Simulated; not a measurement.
# RbCu: from a guess to a relaxed structure, part 3 of 4

Aim: relax a trial structure of RbCu and see where it ends.

DFT PBE, scalar-relativistic, plane waves, PAW. Earlier steps stand in the parts before.

## (4) Relaxation on the finer mesh

The end of the coarse run is made exact in the group found at a tolerance of 0.06 Å and reduced to its primitive cell.

File input.yaml:

```yaml
crystal:
  lattice:
    - [0.0, 3.5377486151, 3.5377486151]
    - [3.5377486151, 0.0, 3.5377486151]
    - [3.5377486151, 3.5377486151, 0.0]
  atoms:
    - { symbol: Rb, position: [0.5, 0.5, 0.5] }
    - { symbol: Cu, position: [0.0, 0.0, 0.0] }
basis:
  ecutwfc: 420
kpoints:
  mp_grid: { grid: [8, 8, 8] }
hamiltonian:
  xc: pbe
scf:
  occupations: { method: gaussian, width: 0.02 }
output:
  forces: true
  stress: true
  eigenvalues: true
relax:
  adjacent_minimum: "off"
  f_tol: 0.01
  max_steps: 80
  cell: { stress_tol: 0.05 }
```

Command:

```bash
$ dft run input.yaml --threads 1 --pin off --max-ram 2560MiB --backend cpu --events-out ev --progress --plain --runs-dir out
```

The log of the run:

```text
Warning: RAYON_NUM_THREADS=1 ignored (pool sized by the plan → 1); use --threads N
Engine: dft, aarch64-unknown-linux-gnu
Pseudopotentials: kind: paw
Pseudopotential: Rb, paw, valence charge 9, recommended cutoff 420 eV (normal), Rb.paw
Pseudopotential: Cu, paw, valence charge 19, recommended cutoff 420 eV (normal), Cu.paw
Functional definition: PBE
  parameter kappa = 0.804
  parameter beta = 0.06672455060314922
  exchange = pbe_x(kappa = kappa, mu = beta*pi^2/3)
  correlation = pbe_c(beta = beta)
Crystal: 2 atoms, lattice volume = 88.555 Å³
Basis set: ecut = 420 eV, 1759 PW (Γ), exchange–correlation on 72×72×72 points (8 copies of the dense FFT grid, shifted against one another)
Bands: 18, of which v1, the nominal top of the filled ones, is band 14 counted from 1 (13 counted from 0)
Symmetry: 48 space group operations
Space group: Fm-3m (ITA 225), of the structure as read, at distance tolerance 4.5e-5 Å
k-points: 29 of 512
Non-local potential: Rb, projectors of the file, l = 0: 3, l = 1: 2, l = 2: 2
Non-local potential: Cu, projectors of the file, l = 0: 3, l = 1: 2, l = 2: 3, l = 3: 1
PAW form: soft (Blöchl's): semilocal exchange-correlation on the pseudo side does not see the compensation charge
PAW one-centre angular grid: Rb, 110 points (default); XC on 64 Gauss nodes
PAW one-centre angular grid: Cu, 590 points (default); XC on 64 Gauss nodes
Initial density: superposition of atomic densities (neutral atoms: chi_scale 0, normalization atom), corrected by the library's trained network
Initial wavefunctions: pseudopotential atomic-orbital guess
Functional: x = pbe(κ = 0.804, μ = 0.2195149727645171), c = pbe(β = 0.06672455060314922)
SCF iter   1: F=—  HF=-9891.449551 eV  |F-HF|=—  |Δ(HF+E_count)|=         —  Δρ=2.96e-3  dr2=8.64e-3  ethr=1.77e-3  ⟨swp⟩=5.6  Hψ=2734  notcnv=0
preconditioner: auto → none  [insulator: Δε(μ)=1.294 eV  Ē_g=7.966 eV  σ=0.020 eV  W_gap=1.00  n_scr=14 (ndim 8)  ℏωp=16.7 eV  f_vac=0.173  D(μ)=0.00/eV (n_scr^D=0)  ε∞_Penn≈5.4]
SCF iter   2: F=—  HF=-9891.453800 eV  |F-HF|=—  |Δ(HF+E_count)|=   4.25e-3  Δρ=6.31e-3  dr2=2.25e-2  ethr=3.08e-5  ⟨swp⟩=3.4  Hψ=1279  notcnv=0
SCF iter   3: F=—  HF=-9891.449254 eV  |F-HF|=—  |Δ(HF+E_count)|=   4.55e-3  Δρ=3.49e-4  dr2=1.73e-4  ethr=3.08e-5  ⟨swp⟩=2.2  Hψ=858  notcnv=0
SCF iter   4: F=—  HF=-9891.449271 eV  |F-HF|=—  |Δ(HF+E_count)|=   1.70e-5  Δρ=1.35e-4  dr2=8.93e-6  ethr=6.18e-7  ⟨swp⟩=2.0  Hψ=767  notcnv=0
SCF iter   5: F=—  HF=-9891.449273 eV  |F-HF|=—  |Δ(HF+E_count)|=   1.88e-6  Δρ=3.70e-5  dr2=9.12e-7  ethr=3.19e-8  ⟨swp⟩=2.2  Hψ=751  notcnv=0
SCF iter   6: F=-9891.449273 eV  HF=-9891.449273 eV  |F-HF|=1.76e-8  |Δ(HF+E_count)|=   7.42e-8  Δρ=5.75e-6  dr2=2.57e-8  ethr=3.57e-10  ⟨swp⟩=6.0  Hψ=2603  notcnv=0
SCF 1 converged in 6 iterations: F = -9891.449273 eV  dr2 = 2.57e-8
relax step   1: F+E_penalty+E_count = -9891.44927280 eV  Δ(F+E_penalty+E_count) = +0.000e0 eV  max|allowed force component| = 8.398e-30 eV/Å  Δτ_max = 0.0000 Å  P = +0.181 GPa  Ω = 88.555 Å³  (6 SCF iters, dr2 threshold 1.00e-7 eV, accepted)
Crystal: 2 atoms, lattice volume = 89.079 Å³
Basis set: ecut = 420 eV, 1807 PW (Γ), exchange–correlation on 72×72×72 points (8 copies of the dense FFT grid, shifted against one another)
Initial density: handed on by an earlier stage of this run
Initial wavefunctions: those handed on with the density
iter 1 solved again at ethr=1.26e-6 eV; its pass at ethr=3.10e-3 eV (dr2=3.53e-4 eV) is discarded
SCF iter   1: F=—  HF=-9891.449841 eV  |F-HF|=—  |Δ(HF+E_count)|=         —  Δρ=7.37e-4  dr2=4.48e-4  ethr=1.26e-6  ⟨swp⟩=2.4  Hψ=3149  notcnv=0
preconditioner: auto → none  [insulator: Δε(μ)=1.270 eV  Ē_g=7.925 eV  σ=0.020 eV  W_gap=1.00  n_scr=14 (ndim 8)  ℏωp=16.7 eV  f_vac=0.183  D(μ)=0.00/eV (n_scr^D=0)  ε∞_Penn≈5.4]
SCF iter   2: F=—  HF=-9891.450005 eV  |F-HF|=—  |Δ(HF+E_count)|=   1.65e-4  Δρ=1.43e-3  dr2=1.17e-3  ethr=1.26e-6  ⟨swp⟩=2.0  Hψ=1041  notcnv=0  recentre
SCF iter   3: F=—  HF=-9891.449759 eV  |F-HF|=—  |Δ(HF+E_count)|=   2.46e-4  Δρ=7.84e-5  dr2=7.64e-6  ethr=1.26e-6  ⟨swp⟩=2.0  Hψ=898  notcnv=0
SCF iter   4: F=—  HF=-9891.449748 eV  |F-HF|=—  |Δ(HF+E_count)|=   1.14e-5  Δρ=3.35e-5  dr2=4.19e-7  ethr=2.73e-8  ⟨swp⟩=2.0  Hψ=695  notcnv=0
SCF iter   5: F=-9891.449748 eV  HF=-9891.449748 eV  |F-HF|=2.28e-8  |Δ(HF+E_count)|=   3.92e-7  Δρ=8.38e-6  dr2=4.63e-8  ethr=2.91e-10  ⟨swp⟩=6.0  Hψ=2448  notcnv=0
SCF 2 converged in 5 iterations: F = -9891.449748 eV  dr2 = 4.63e-8
relax step   2: F+E_penalty+E_count = -9891.44974828 eV  Δ(F+E_penalty+E_count) = -4.755e-4 eV  max|allowed force component| = 3.501e-30 eV/Å  Δτ_max = 0.0000 Å  P = +0.136 GPa  Ω = 89.079 Å³  energy of the carried Pulay correction = -4.240e-5 eV  (5 SCF iters, dr2 threshold 8.16e-8 eV, accepted)
Crystal: 2 atoms, lattice volume = 90.721 Å³
iter 1 solved again at ethr=1.50e-5 eV; its pass at ethr=3.10e-3 eV (dr2=4.19e-3 eV) is discarded
SCF iter   1: F=—  HF=-9891.451158 eV  |F-HF|=—  |Δ(HF+E_count)|=         —  Δρ=2.24e-3  dr2=4.25e-3  ethr=1.50e-5  ⟨swp⟩=1.1  Hψ=3164  notcnv=0
preconditioner: auto → none  [insulator: Δε(μ)=1.310 eV  Ē_g=7.926 eV  σ=0.020 eV  W_gap=1.00  n_scr=14 (ndim 8)  ℏωp=16.5 eV  f_vac=0.192  D(μ)=0.00/eV (n_scr^D=0)  ε∞_Penn≈5.4]
SCF iter   2: F=—  HF=-9891.452665 eV  |F-HF|=—  |Δ(HF+E_count)|=   1.51e-3  Δρ=4.36e-3  dr2=1.12e-2  ethr=1.50e-5  ⟨swp⟩=2.9  Hψ=1083  notcnv=0  recentre
SCF iter   3: F=—  HF=-9891.450340 eV  |F-HF|=—  |Δ(HF+E_count)|=   2.32e-3  Δρ=2.68e-4  dr2=9.05e-5  ethr=1.50e-5  ⟨swp⟩=2.0  Hψ=904  notcnv=0
SCF iter   4: F=—  HF=-9891.450321 eV  |F-HF|=—  |Δ(HF+E_count)|=   1.96e-5  Δρ=1.43e-4  dr2=7.82e-6  ethr=3.23e-7  ⟨swp⟩=2.1  Hψ=775  notcnv=0
SCF iter   5: F=—  HF=-9891.450327 eV  |F-HF|=—  |Δ(HF+E_count)|=   6.88e-6  Δρ=2.49e-5  dr2=3.40e-7  ethr=2.79e-8  ⟨swp⟩=2.0  Hψ=696  notcnv=0
SCF iter   6: F=—  HF=-9891.450327 eV  |F-HF|=—  |Δ(HF+E_count)|=   1.55e-7  Δρ=1.78e-5  dr2=1.00e-7  ethr=1.65e-10  ⟨swp⟩=6.1  Hψ=2671  notcnv=0
SCF iter   7: F=-9891.450327 eV  HF=-9891.450327 eV  |F-HF|=1.12e-9  |Δ(HF+E_count)|=   2.90e-8  Δρ=1.87e-6  dr2=1.63e-9  ethr=1.65e-10  ⟨swp⟩=4.2  Hψ=1651  notcnv=0
SCF 3 converged in 7 iterations: F = -9891.450327 eV  dr2 = 1.63e-9
relax step   3: F+E_penalty+E_count = -9891.45032731 eV  Δ(F+E_penalty+E_count) = -5.790e-4 eV  max|allowed force component| = 5.867e-30 eV/Å  Δτ_max = 0.0000 Å  P = +0.005 GPa  Ω = 90.721 Å³  energy of the carried Pulay correction = -1.735e-4 eV  (7 SCF iters, dr2 threshold 4.63e-8 eV, accepted)
Initial wavefunctions: pseudopotential atomic-orbital guess (no wavefunctions were taken with the density)
iter 1 solved again at ethr=1.68e-7 eV; its pass at ethr=3.10e-3 eV (dr2=4.69e-5 eV) is discarded
SCF iter   1: F=—  HF=-9891.444903 eV  |F-HF|=—  |Δ(HF+E_count)|=         —  Δρ=2.89e-4  dr2=1.17e-5  ethr=1.68e-7  ⟨swp⟩=3.5  Hψ=4283  notcnv=0
preconditioner: auto → none  [insulator: Δε(μ)=1.284 eV  Ē_g=7.896 eV  σ=0.020 eV  W_gap=1.00  n_scr=14 (ndim 8)  ℏωp=16.5 eV  f_vac=0.190  D(μ)=0.00/eV (n_scr^D=0)  ε∞_Penn≈5.4]
SCF iter   2: F=—  HF=-9891.449173 eV  |F-HF|=—  |Δ(HF+E_count)|=   4.27e-3  Δρ=2.49e-4  dr2=2.96e-5  ethr=4.16e-8  ⟨swp⟩=2.2  Hψ=891  notcnv=0
SCF iter   3: F=—  HF=-9891.449648 eV  |F-HF|=—  |Δ(HF+E_count)|=   4.75e-4  Δρ=1.16e-4  dr2=7.61e-7  ethr=4.16e-8  ⟨swp⟩=2.0  Hψ=696  notcnv=0
SCF iter   4: F=—  HF=-9891.450132 eV  |F-HF|=—  |Δ(HF+E_count)|=   4.85e-4  Δρ=7.55e-5  dr2=6.93e-7  ethr=2.72e-9  ⟨swp⟩=2.1  Hψ=846  notcnv=0
SCF iter   5: F=—  HF=-9891.450476 eV  |F-HF|=—  |Δ(HF+E_count)|=   3.44e-4  Δρ=1.54e-5  dr2=6.45e-8  ethr=2.47e-9  ⟨swp⟩=2.0  Hψ=777  notcnv=0
SCF iter   6: F=—  HF=-9891.450484 eV  |F-HF|=—  |Δ(HF+E_count)|=   7.23e-6  Δρ=4.02e-6  dr2=7.39e-9  ethr=2.30e-10  ⟨swp⟩=2.0  Hψ=694  notcnv=0
SCF iter   7: F=—  HF=-9891.450484 eV  |F-HF|=—  |Δ(HF+E_count)|=   3.52e-7  Δρ=8.74e-7  dr2=7.70e-10  ethr=2.64e-11  ⟨swp⟩=2.0  Hψ=669  notcnv=0
SCF iter   8: F=—  HF=-9891.450484 eV  |F-HF|=—  |Δ(HF+E_count)|=   5.87e-9  Δρ=1.29e-7  dr2=2.38e-11  ethr=2.75e-12  ⟨swp⟩=2.0  Hψ=696  notcnv=0
SCF iter   9: F=-9891.450484 eV  HF=-9891.450484 eV  |F-HF|=1.82e-12  |Δ(HF+E_count)|=  2.55e-11  Δρ=3.49e-8  dr2=1.97e-12  ethr=1.00e-12  ⟨swp⟩=5.9  Hψ=2267  notcnv=0
SCF 4 converged in 9 iterations: F = -9891.450484 eV  dr2 = 1.97e-12
relax step   4: F+E_penalty+E_count = -9891.45048393 eV  Δ(F+E_penalty+E_count) = -1.566e-4 eV  max|allowed force component| = 4.930e-30 eV/Å  Δτ_max = 0.0000 Å  P = +0.002 GPa  Ω = 90.721 Å³  stress off target by 2.38e-3 GPa  SCF on the basis re-selected at this cell (its energy is not comparable with the rows above)  (9 SCF iters)
basis re-selected at this cell: Δ(F+E_penalty+E_count) = -1.566e-4 eV, ΔP = -0.002 GPa vs the last step (what re-selecting the basis moved, of the pressure what is left beyond the Pulay correction that the steps carried, after the strain that the cell walked since its last selection, with what the two solves' SCF thresholds leave and, on support functions, any second-order correction that the steps lacked; it is no measure of the basis error at this ecutwfc). This SCF's stress stands 2.38e-3 GPa from its target on what of the cell is left free (relax.cell.stress_tol is 5.00e-2 GPa) and its largest allowed force component is 4.93e-30 eV/Å (relax.f_tol is 1.00e-2 eV/Å): within both
SCF converged after 9 iterations
Free energy (F): -9891.450484 eV
Harris-Foulkes:  -9891.450484 eV  (|F-HF|=1.82e-12)
Internal energy: -9891.450484 eV  (E = F + TS)
E sigma→0 (E₀):  -9891.450484 eV
Fermi energy:    3.057637 eV
--- Per-component energies (eV) ---
  E_band       = -678.706919
  E_kinetic    = 493.620231
  E_local      = -7066.318974  (includes V_loc(G=0)·N_el)
  E_nonlocal   = 572.002305
  E_hartree    = 3037.771701
  E_xc         = -216.871888
  E_vxc        = -247.868481  (∫ρ·V_xc dr)
  E_paw        = -4289.887873  (= ΣΔE_a)
  E_vpaw       = -505.685536  (= ΣTr[D̂ρ^β])
  E_aug_tail   = 0.000269  (compensation charges beyond the density's cutoff)
  E_ewald      = -2421.766255
  E_smearing   = -0.000000  (= −TS)
  E_closure    = 0.000000  (closes the sum)
  Σ components = -9891.450484   (vs F -9891.450484, Δ=0.00e0)
--- Forces (eV/Å), atoms counted from 1 ---
  atom   1  Rb     0.00000000     0.00000000     0.00000000
  atom   2  Cu    -0.00000000     0.00000000    -0.00000000
  max |Σ_I F_I| component: 9.07e-30 eV/Å
--- Stress (GPa, compression-positive) ---
        0.002379       0.000000       0.000000
        0.000000       0.002379       0.000000
        0.000000       0.000000       0.002379
  P = ⅓ Tr σ = 0.0024 GPa (0.024 kbar)
--- Band table (eV; the first three rows and the last of 29) ---
  k-point 0: bands = ["-107.5930", "-64.9992", "-64.9992", "-64.9992", "-24.2206", "-8.2848", "-8.2848", "-8.2848", "0.5381", "2.0677", "2.0677", "2.0789", "2.0789", "2.0789", "8.1586", "8.1586", "8.1586", "8.5140"]
  k-point 1: bands = ["-107.5930", "-64.9992", "-64.9992", "-64.9992", "-24.2200", "-8.3026", "-8.2871", "-8.2871", "0.6976", "2.0768", "2.0768", "2.0798", "2.0878", "2.0878", "7.0283", "7.6842", "7.6842", "8.5402"]
  k-point 2: bands = ["-107.5930", "-64.9992", "-64.9992", "-64.9992", "-24.2185", "-8.3448", "-8.2926", "-8.2926", "1.1483", "2.0869", "2.0953", "2.0953", "2.1136", "2.1136", "5.6115", "7.0021", "7.0021", "8.5314"]
  k-point 28: bands = ["-107.5930", "-64.9992", "-64.9992", "-64.9992", "-24.2150", "-8.3554", "-8.3554", "-8.3291", "2.0674", "2.0919", "2.0919", "2.1276", "2.1671", "2.3256", "5.2612", "5.2612", "5.6872", "9.2761"]
--- Relaxed structure (3 steps of the walk, 3 accepted, 1 SCFs on fresh bases) ---
  F+E_penalty+E_count = -9891.45048393 eV   max|allowed force component| = 4.930e-30 eV/Å   (the final SCF, on the basis selected at the relaxed cell)
  cell:  # Å, volume = 90.7208 Å³
    - [-1.6942312630370297e-33, 3.5663635994170924, 3.5663635994170924]
    - [3.5663635994170924, -8.152595252632941e-34, 3.5663635994170924]
    - [3.5663635994170924, 3.5663635994170924, 8.534547534107658e-34]
  atoms:
    - { symbol: Rb, position: [0.5, 0.5, 0.5] }
    - { symbol: Cu, position: [1.1341546522386926e-36, -6.379619918174745e-37, -1.7721166442500905e-36] }
```

Run time: 13 s. Hardware: 1 thread of Arm Neoverse V1, shared host; peak memory 0.37 GiB.

Step by step:

```csv
step,energy from step 1 (eV/cell),largest force component (eV/Å),pressure (GPa),volume (Å³)
1,0.0000,0.0000,0.18,88.55
2,-0.0005,0.0000,0.14,89.08
3,-0.0011,0.0000,0.00,90.72
4,-0.0012,0.0000,0.00,90.72
```

Step 1 is the start. Step 4 repeats the geometry before it on a plane-wave basis chosen anew for that cell, so its energy need not be comparable with the rows above.

Lengths and angles in the start's conventional setting:

|  | before | after | change |
| --- | --- | --- | --- |
| a (Å) | 7.075 | 7.133 | +0.8 % |
| b (Å) | 7.075 | 7.133 | +0.8 % |
| c (Å) | 7.075 | 7.133 | +0.8 % |
| volume (Å³/atom) | 44.28 | 45.36 | +2.4 % |
| shortest distance (Å) | 3.538 | 3.566 | +0.8 % |
| space group (0.01 Å) | Fm-3m | Fm-3m | same |

Forces and stress were held to the start's 48 operations: a distortion of lower symmetry was not tested.

(Part 3 of 4 ends here.)
